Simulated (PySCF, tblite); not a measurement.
**C3H10GaGeN: geometry, infrared bands and NMR shifts**

Wanted: the infrared bands and NMR shifts of C3H10GaGeN (`[GaH2][NH]C/C=[CH]\[GeH3]`), by calculation.

The runs use tblite 0.8.0 and PySCF 2.14.0, with density-fitted response routines of our own; the level of theory stands in each step. All values are computed, except where a source is named. Atoms count from 0, in the outputs and in this text.

## (1) The starting structure

16 atoms, charge 0, multiplicity 1; geometry from: force field or distance geometry start.

Bonds of the start (Å): Ga0–N1 1.82, N1–C2 1.46, C2–C3 1.47, C3–C4 1.33, C4–Ge5 1.91, Ga0–H6 1.54, Ga0–H7 1.67, N1–H8 1.03, C2–H9 1.11, C2–H10 1.11, C3–H11 1.10, C4–H12 1.09, Ge5–H13 1.54, Ge5–H14 1.53, Ge5–H15 1.56.

## (2) Geometry optimisation with GFN2-xTB

The job: settings as JSON, then the geometry in Å.

```
{"job": {"kind": "relax", "xc": "GFN2-xTB", "basis": "xTB"}, "charge": 0, "multiplicity": 1}
Ga     3.052100     0.363400     0.629100
N      1.487600     1.129400     0.105000
C      0.469800     0.312500    -0.549500
C     -0.008200    -0.796600     0.283200
C     -1.255400    -0.978500     0.699700
Ge    -2.708500     0.186300     0.257400
H      4.165900    -0.618100     0.210700
H      2.614600    -0.437800     2.030600
H      1.667200     1.944500    -0.505600
H     -0.325400     1.034000    -0.830700
H      0.987800    -0.102400    -1.439700
H      0.725600    -1.545400     0.609500
H     -1.475100    -1.844200     1.323500
H     -3.541900     0.388000     1.542000
H     -2.310000     1.551500    -0.303600
H     -3.553600    -0.577400    -0.805600
```

Started as:

```bash
OMP_NUM_THREADS=1 python probes_run.py task.json out
```

One launch serves the whole session: the jobs run in the order shown.

**Question.** This job is followed by: GFN2-xTB harmonic vibrations, gas phase; GIAO PBE0/pcSseg-1 NMR shielding, non-relativistic, gas phase. What will the session give for the following? strongest single infrared mode (GFN2-xTB); zero-point energy (GFN2-xTB); 13C shifts against TMS (PBE0/pcSseg-1); 1H shifts against TMS (PBE0/pcSseg-1, means over atoms taken as alike); 15N shifts against NH3 (PBE0/pcSseg-1); 73Ge shifts against GeMe4 (PBE0/pcSseg-1); shieldings of Ga (PBE0/pcSseg-1).

The runs gave:

```
                                                              quantity                                   value
                             strongest single infrared mode (GFN2-xTB)                   1718 cm⁻¹, 675 km/mol
                                          zero-point energy (GFN2-xTB)                           67.2 kcal/mol
                                13C shifts against TMS (PBE0/pcSseg-1)                  162.0, 127.4, 58.7 ppm
1H shifts against TMS (PBE0/pcSseg-1, means over atoms taken as alike)  7.01, 6.13, 5.44, 4.19, 3.77, 3.69 ppm
                                15N shifts against NH3 (PBE0/pcSseg-1)                               113.0 ppm
                             73Ge shifts against GeMe4 (PBE0/pcSseg-1)                                -274 ppm
                                      shieldings of Ga (PBE0/pcSseg-1)                          Ga0 1315.3 ppm
```

What this shows: Over 155 steps the energy fell by 1.044 eV; of the close pairs, Ga0–H7 changed most, 1.673 to 1.547 Å. All 42 modes are real, so the xTB geometry is a minimum. The strongest single mode, at 1718 cm⁻¹, moves mainly H7. GFN2-xTB is a fitted tight-binding method: band positions and strengths are rough. Its intensities can rank the bands wrongly. At PBE0/pcSseg-1: The widest tensor belongs to C3: span 240 ppm, with a paramagnetic part of -234 ppm. Spin-orbit coupling is left out, which matters for shieldings and couplings at and beside the heavy atoms.

Wall time with 16 atoms in the input: PBE0/pcSseg-1 NMR shielding in PySCF, 70 s, on one thread of Arm Neoverse N1. The hosts were shared with other jobs, which can slow a run.
